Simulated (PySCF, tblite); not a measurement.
# C5H6BrGeN: geometry, infrared bands and NMR shifts

Aim: predict the infrared bands and NMR shifts of C5H6BrGeN (`N#CC1=C([CH2][GeH3])[C@@H]1Br`).

Programs: tblite 0.8.0 and PySCF 2.14.0, with density-fitted response routines of our own. Each step states its level of theory. These are calculated values for one molecule in the gas phase, unless marked as measured. Atoms count from 0, in the outputs and in this text.

### Step 1. The starting structure

14 atoms, charge 0, multiplicity 1; geometry from: force field or distance geometry start.

Bonds of the start (Å): N0–C1 1.16, C1–C2 1.43, C2–C3 1.46, C3–C4 1.48, C4–Ge5 1.94, C3–C6 1.40, C6–Br7 1.94, C6–C2 1.39, C4–H8 1.11, C4–H9 1.11, Ge5–H10 1.55, Ge5–H11 1.55, Ge5–H12 1.56, C6–H13 1.11.

### Step 2. Relaxing the molecule with GFN2-xTB

Job settings and geometry (Å):

```
{"job": {"kind": "relax", "xc": "GFN2-xTB", "basis": "xTB"}, "charge": 0, "multiplicity": 1}
N      2.873400     2.222500     1.292000
C      2.301600     1.306100     0.866500
C      1.623000     0.152600     0.363200
C      0.501300    -0.414000    -0.371600
C     -0.768700    -0.271200    -1.112700
Ge    -2.106600     0.569900     0.015700
C      1.506800    -1.220700     0.177300
Br     0.944100    -2.148200     1.783100
H     -0.587100     0.360000    -2.013000
H     -1.135200    -1.269300    -1.433900
H     -3.429300     0.728000    -0.771800
H     -1.592400     1.960100     0.467300
H     -2.344800    -0.315400     1.276700
H      2.213000    -1.661100    -0.560800
```

Run with:

```console
$ OMP_NUM_THREADS=1 python probes_run.py task.json out
```

The driver reads the jobs from task.json and runs them one after another.

Log:

```text
step      E/eV     max force
  0    -612.73594    5.437
  1    -613.47976    2.705
  2    -613.62357    4.066
  3    -613.76888    0.896
  4    -613.81995    1.404
  5    -613.85516    2.753
  6    -613.91064    0.557
  7    -613.92627    0.379
  8    -613.94104    0.314
  9    -613.94653    0.270
 10    -613.95007    0.131
 11    -613.95214    0.119
 12    -613.95380    0.104
 13    -613.95518    0.119
 14    -613.95652    0.100
 15    -613.95769    0.098
 16    -613.95867    0.089
 17    -613.95956    0.083
 18    -613.96053    0.088
 19    -613.96172    0.111
 20    -613.96322    0.114
 21    -613.96486    0.099
 22    -613.96629    0.084
 23    -613.96737    0.076
 24    -613.96831    0.086
 25    -613.96922    0.091
 26    -613.97009    0.078
 27    -613.97097    0.107
 28    -613.97199    0.142
 29    -613.97329    0.149
 30    -613.97473    0.115
 31    -613.97589    0.078
 32    -613.97665    0.064
 33    -613.97739    0.062
 34    -613.97848    0.104
 35    -613.97986    0.120
 36    -613.98119    0.088
 37    -613.98228    0.088
 38    -613.98329    0.083
 39    -613.98441    0.096
 40    -613.98553    0.088
 41    -613.98640    0.075
 42    -613.98721    0.103
 43    -613.98831    0.122
 44    -613.99011    0.169
 45    -613.99284    0.177
 46    -613.99517    0.093
 47    -613.99611    0.110
 48    -613.99703    0.104
 49    -613.99814    0.108
 50    -613.99955    0.115
 51    -614.00091    0.088
 52    -614.00219    0.096
 53    -614.00341    0.105
 54    -614.00454    0.106
 55    -614.00536    0.070
 56    -614.00589    0.064
 57    -614.00641    0.068
 58    -614.00719    0.086
 59    -614.00818    0.102
 60    -614.00915    0.071
 61    -614.00988    0.059
 62    -614.01049    0.058
 63    -614.01109    0.072
 64    -614.01172    0.073
 65    -614.01236    0.069
 66    -614.01295    0.067
 67    -614.01347    0.056
 68    -614.01395    0.063
 69    -614.01446    0.057
 70    -614.01509    0.082
 71    -614.01594    0.090
 72    -614.01697    0.089
 73    -614.01806    0.106
 74    -614.01924    0.092
 75    -614.02082    0.138
 76    -614.02305    0.172
 77    -614.02579    0.250
 78    -614.02838    0.268
 79    -614.03037    0.180
 80    -614.03215    0.135
 81    -614.03116    0.275
 82    -614.03589    0.209
 83    -614.03773    0.119
 84    -614.04167    0.302
 85    -614.04446    0.284
 86    -614.04598    0.143
 87    -614.04725    0.177
 88    -614.04891    0.149
 89    -614.04980    0.070
 90    -614.05159    0.057
 91    -614.05193    0.044
 92    -614.05220    0.067
 93    -614.05238    0.043
 94    -614.05248    0.027
 95    -614.05257    0.028
 96    -614.05267    0.035
 97    -614.05281    0.055
 98    -614.05296    0.067
 99    -614.05310    0.046
100    -614.05322    0.030
101    -614.05333    0.030
102    -614.05343    0.029
103    -614.05351    0.030
104    -614.05359    0.031
105    -614.05370    0.044
106    -614.05391    0.056
107    -614.05421    0.059
108    -614.05450    0.086
109    -614.05468    0.040
110    -614.05479    0.036
111    -614.05490    0.032
112    -614.05509    0.036
113    -614.05533    0.050
114    -614.05548    0.038
115    -614.05555    0.022
116    -614.05561    0.016
117    -614.05569    0.031
118    -614.05579    0.042
119    -614.05589    0.041
120    -614.05598    0.031
121    -614.05609    0.026
122    -614.05622    0.028
123    -614.05637    0.029
124    -614.05649    0.017
125    -614.05657    0.020
126    -614.05662    0.019
127    -614.05667    0.019
128    -614.05673    0.015
129    -614.05679    0.019
130    -614.05685    0.016
131    -614.05688    0.009
```

Hardware: 1 thread of Arm Neoverse N1, shared host.

The steps of the relaxation: (not every step is listed)

```csv
step,energy from step 0 (eV),largest force (eV/Å)
0,0.0000,5.4367
1,-0.7438,2.7050
2,-0.8876,4.0656
3,-1.0329,0.8958
4,-1.0840,1.4039
5,-1.1192,2.7528
6,-1.1747,0.5571
7,-1.1903,0.3786
8,-1.2051,0.3140
19,-1.2258,0.1113
30,-1.2388,0.1153
41,-1.2505,0.0750
52,-1.2663,0.0962
63,-1.2751,0.0718
74,-1.2833,0.0924
85,-1.3085,0.2839
96,-1.3167,0.0352
107,-1.3183,0.0587
118,-1.3198,0.0416
126,-1.3207,0.0190
127,-1.3207,0.0191
128,-1.3208,0.0146
129,-1.3208,0.0193
130,-1.3209,0.0156
131,-1.3209,0.0095
```

Distances of close pairs at the start and the end, largest changes first:

```csv
bond,before (Å),after (Å),change (Å)
C2–C3,1.456,1.327,-0.129
C2–C6,1.391,1.491,+0.100
C4–Ge5,1.942,2.018,+0.076
Ge5–H12,1.559,1.489,-0.070
C3–C6,1.401,1.471,+0.070
Ge5–H11,1.550,1.489,-0.060
C1–C2,1.430,1.374,-0.056
Ge5–H10,1.547,1.497,-0.051
```

The end geometry stands in the next job.

### Step 3. Infrared spectrum with GFN2-xTB

Job settings and geometry (Å):

```
{"job": {"kind": "ir", "xc": "GFN2-xTB", "basis": "xTB"}, "charge": 0, "multiplicity": 1}
N      3.375105     2.122349     0.595220
C      2.605206     1.295299     0.382792
C      1.692254     0.301162     0.127376
C      0.608917    -0.172415    -0.474885
C     -0.615860     0.020697    -1.201662
Ge    -2.134437     0.162704     0.119302
C      1.265905    -1.085038     0.473048
Br     0.344806    -1.406991     2.195795
H     -0.576124     0.931938    -1.800380
H     -0.829996    -0.833374    -1.846980
H     -3.293081     0.713271    -0.652001
H     -1.770597     1.100659     1.217437
H     -2.494621    -1.181808     0.647370
H      1.821844    -1.968924     0.195404
```

Log:

```text
mode    cm-1     km/mol
  1      36.7      1.40
  2      58.3      1.98
  3      82.5      4.93
  4     130.4      1.80
  5     162.7      3.28
  6     205.2      0.87
  7     275.6      1.85
  8     322.8      3.29
  9     413.0     21.82
 10     465.2     31.57
 11     480.2     11.59
 12     496.1     24.38
 13     542.5     23.64
 14     561.8      3.27
 15     604.4     29.53
 16     697.9     19.50
 17     747.0    306.40
 18     786.9    115.09
 19     807.3     35.20
 20     840.5    107.00
 21     857.4     56.45
 22     947.0     12.49
 23    1062.3     55.65
 24    1126.8     96.55
 25    1159.9     82.48
 26    1193.4     47.39
 27    1283.5     38.95
 28    1415.3      5.24
 29    1882.8    226.56
 30    2006.3    116.93
 31    2093.7    500.66
 32    2123.8    315.94
 33    2338.6    334.07
 34    2949.2     11.54
 35    2963.5     14.05
 36    3036.2     11.32
```

Which atoms move in the most intense modes:

```csv
cm⁻¹,km/mol,atoms
747,306.4,"H11 33 %, H12 32 %, H10 27 %"
787,115.1,"H9 25 %, H8 25 %, C4 18 %"
840,107.0,"H11 45 %, H12 29 %, H10 17 %"
1883,226.6,"C3 48 %, C2 44 %"
2006,116.9,"H10 62 %, H11 19 %, H12 18 %"
2094,500.7,"H10 37 %, H11 32 %, H12 30 %"
2124,315.9,"H12 51 %, H11 47 %"
2339,334.1,"C1 61 %, N0 38 %"
```

### Step 4. Nuclear shieldings: PBE0/pcSseg-1

The job, as its differences from that of step 3:

```diff
@@ -1,2 +1,2 @@
-{"job": {"kind": "ir", "xc": "GFN2-xTB", "basis": "xTB"}, "charge": 0, "multiplicity": 1}
+{"job": {"kind": "nmr", "xc": "PBE0", "basis": "pcSseg-1"}, "charge": 0, "multiplicity": 1}
 N      3.375105     2.122349     0.595220
```

Method: GIAO PBE0/pcSseg-1 NMR shielding, non-relativistic, gas phase.

Log:

```text
coarse grid: 60600 points
cycle   1  E = -4898.4783032089  dE = -6.149e-01  |g| = 1.135e+00  |ddm| = 3.971e+00
cycle   2  E = -4898.3247271435  dE =  1.536e-01  |g| = 1.240e+00  |ddm| = 1.701e+00
cycle   3  E = -4898.4910907917  dE = -1.664e-01  |g| = 5.945e-01  |ddm| = 1.480e+00
cycle   4  E = -4898.5654789239  dE = -7.439e-02  |g| = 1.336e-01  |ddm| = 5.364e-01
cycle   5  E = -4898.5679744628  dE = -2.496e-03  |g| = 2.600e-02  |ddm| = 1.203e-01
cycle   6  E = -4898.5680644813  dE = -9.002e-05  |g| = 1.082e-02  |ddm| = 3.024e-02
cycle   7  E = -4898.5680912320  dE = -2.675e-05  |g| = 3.129e-03  |ddm| = 1.518e-02
cycle   8  E = -4898.5680933770  dE = -2.145e-06  |g| = 1.078e-03  |ddm| = 4.327e-03
final grid: 125376 points
cycle   9  E = -4898.5680892908  dE =  5.367e-07  |g| = 1.880e-03  |ddm| = 3.319e-03
cycle  10  E = -4898.5680871571  dE =  2.134e-06  |g| = 3.513e-03  |ddm| = 5.231e-03
cycle  11  E = -4898.5680901147  dE = -2.958e-06  |g| = 4.329e-04  |ddm| = 3.478e-03
cycle  12  E = -4898.5680901560  dE = -4.127e-08  |g| = 5.884e-05  |ddm| = 3.902e-04
cycle  13  E = -4898.5680901567  dE = -7.640e-10  |g| = 1.169e-05  |ddm| = 6.922e-05
converged SCF energy = -4898.5680901567

GIAO shielding tensors (ppm)
atom      isotropic    diamagn.    paramagn.     s11        s22        s33       span
  0 N      -89.538     341.413    -430.951   -237.808   -215.717    184.910    422.719
  1 C       72.324     260.699    -188.375    -44.448    -35.891    297.312    341.760
  2 C       87.380     255.501    -168.121    -25.675    106.287    181.529    207.204
  3 C       33.756     251.511    -217.755   -107.548     35.673    173.142    280.691
  4 C      170.321     249.952     -79.630    143.896    180.587    186.481     42.585
  5 Ge    1524.025    2754.738   -1230.713   1454.945   1488.917   1628.213    173.268
  6 C      137.550     245.031    -107.481     90.204    100.858    221.588    131.383
  7 Br    2018.194    3123.535   -1105.342   1355.754   1751.798   2947.029   1591.275
  8 H       28.820      28.919      -0.099     23.277     27.301     35.881     12.603
  9 H       28.979      28.344       0.635     24.663     25.964     36.310     11.648
 10 H       27.675      27.999      -0.324     20.666     22.028     40.330     19.665
 11 H       27.730      28.306      -0.576     20.900     24.705     37.585     16.686
 12 H       27.224      28.414      -1.190     19.791     24.450     37.431     17.640
 13 H       27.254      29.839      -2.585     19.731     24.934     37.098     17.367
```

Run time: 98 s. Hardware: 1 thread of Arm Neoverse N1, shared host; peak memory 0.98 GiB.

The references, computed at this level on geometries of the same kind, shield at (ppm): 1H TMS 31.72, 13C TMS 186.9, 15N NH3 267.7, 73Ge GeMe4 1331, 79Br HBr 2622. Their shielding less the atom's gives the shift. The references are single molecules in the gas phase, so shifts against H2O, NH3, PH3, H3PO4 or CFCl3 are not on the usual liquid scales and can be off by tens of ppm. Atoms listed in one row are averaged.

```csv
atoms,environment,σ (ppm),δ (ppm)
C3,fully substituted alkene carbon,33.8,153.2
C1,nitrile carbon,72.3,114.6
C2,fully substituted alkene carbon,87.4,99.5
C6,three-membered-ring carbon bearing a halogen,137.6,49.4
C4,allylic sp3 CH2 bonded to Ge,170.3,16.6
H13,hydrogen on a three-membered-ring carbon bearing a halogen,27.25,4.46
"H10, H11, H12",hydrogen on a germanium bonded to C,27.54,4.17
H8,hydrogen on an allylic sp3 CH2 bonded to Ge,28.82,2.90
H9,hydrogen on an allylic sp3 CH2 bonded to Ge,28.98,2.74
N0,nitrile nitrogen,-89.5,357.3
Ge5,"germanium bonded to C, 3 H",1524,-193
Br7,bromine bonded to C,2018,604
```

Charges from the same density, by scheme (e):

```csv
atoms,Mulliken,IAO,Hirshfeld,ESP fit
N0,-0.22,-0.21,-0.19,-0.45
C1,-0.01,0.14,0.08,0.46
C2,0.05,-0.06,0.00,-0.16
C3,0.07,0.09,0.04,0.19
C4,-0.41,-0.51,-0.13,-0.50
Ge5,0.21,0.51,0.32,0.46
C6,-0.09,-0.15,-0.03,-0.20
Br7,-0.16,-0.11,-0.06,-0.12
```

Mayer bond orders: N0–C1 2.96, C1–C2 1.10, C2–C3 1.40, C3–C4 1.14, C4–Ge5 0.85, C3–C6 0.91, C6–Br7 0.97, C6–C2 0.90.

Ring of atoms C2, C3, C6: NICS(0) -31.8, NICS(1) -8.0, NICS(1)zz -16.0 ppm (means of both faces; NICS(1) differs between them: -9.3 and -6.7).

The two faces differ (NICS(1)zz -12.6 and -19.4 ppm).

In rings of three or four atoms NICS is ruled by the nearby σ bonds, so it says little on aromaticity.

The fields below are evaluated on a grid from the run's orbitals.

Frontier orbitals at PBE0/pcSseg-1, with the share of their density that lies nearest to each atom:

```csv
orbital,energy (eV),lies on
HOMO,-7.79,C2 24 %; Br7 21 %; C3 15 %
LUMO,-2.06,C3 29 %; C2 21 %; N0 19 %
```

ELF in a plane through or near 4 of the atoms.

Values, 10 rows by 14 columns:
```
0.00 0.00 0.00 0.00 0.00 0.00 0.00 0.00 0.00 0.00 0.00 0.00 0.00 0.00
0.00 0.00 0.00 0.00 0.01 0.51 0.70 0.53 0.08 0.00 0.00 0.00 0.00 0.00
0.00 0.00 0.00 0.00 0.13 0.79 0.48 0.88 0.43 0.00 0.06 0.00 0.00 0.00
0.00 0.00 0.00 0.00 0.03 0.48 0.30 0.81 0.09 0.96 1.00 0.26 0.00 0.00
0.00 0.00 0.02 0.03 0.13 0.54 0.14 0.03 0.23 0.25 0.77 0.10 0.00 0.00
0.00 0.02 0.34 0.71 0.69 0.60 0.77 0.09 0.24 0.57 0.69 0.94 0.16 0.00
0.00 0.19 0.81 0.74 0.40 0.28 0.12 0.04 0.16 0.31 1.00 1.00 0.31 0.00
0.00 0.06 0.74 0.66 0.38 0.04 0.00 0.01 0.01 0.02 0.54 0.35 0.00 0.00
0.00 0.00 0.02 0.05 0.01 0.00 0.00 0.00 0.00 0.00 0.00 0.00 0.00 0.00
0.00 0.00 0.00 0.00 0.00 0.00 0.00 0.00 0.00 0.00 0.00 0.00 0.00 0.00
```
The map spans 12.4 Å across and 10.0 Å up, centred on the molecule. Atoms in the plane (x, y in Å): C1 (-2.7, -0.9), Ge5 (2.1, -0.1), H10 (3.3, -0.9), H12 (2.5, 1.3).

On the surface of density 0.002 e/bohr³ the electrostatic potential runs from -1.63 V near N0 to 1.48 V near H9.

### Step 5. Outcome

| quantity | value |
| --- | --- |
| strongest single infrared mode (GFN2-xTB) | 2094 cm⁻¹, 501 km/mol |
| zero-point energy (GFN2-xTB) | 53.1 kcal/mol |
| 13C shifts against TMS (PBE0/pcSseg-1) | 153.2, 114.6, 99.5, 49.4, 16.6 ppm |
| 1H shifts against TMS (PBE0/pcSseg-1, means over atoms taken as alike) | 4.46, 4.17, 2.90, 2.74 ppm |
| 15N shifts against NH3 (PBE0/pcSseg-1) | 357.3 ppm |
| 73Ge shifts against GeMe4 (PBE0/pcSseg-1) | -193 ppm |
| 79Br shifts against HBr (PBE0/pcSseg-1) | 604 ppm |
| surface potential, least and greatest | -1.63 V and 1.48 V |

The optimisation took 131 steps and gained 1.321 eV; among the close pairs (by a distance rule), C2–C3 changed most, from 1.456 to 1.327 Å. All 36 modes are real, so the xTB geometry is a minimum. The strongest single mode, at 2094 cm⁻¹, has its largest shares on H10, H11 and H12 (the list is cut at 3 atoms). GFN2-xTB is a fitted tight-binding method: band positions and strengths are rough. Its intensities can rank the bands wrongly. C6 stands next to heavy halogen, whose spin-orbit shielding this run leaves out, so the computed shift lies too far downfield, most of all for carbon beside Br or I. At PBE0/pcSseg-1: The largest span, 1591 ppm, is at Br7, where the paramagnetic term is -1105 ppm. At PBE0/pcSseg-1, counted by nearest atom on the grid, the HOMO lies on C2 24 %; Br7 21 %, the LUMO on C3 29 %; C2 21 %. Spin-orbit coupling is left out, which matters for shieldings and couplings at and beside the heavy atoms.
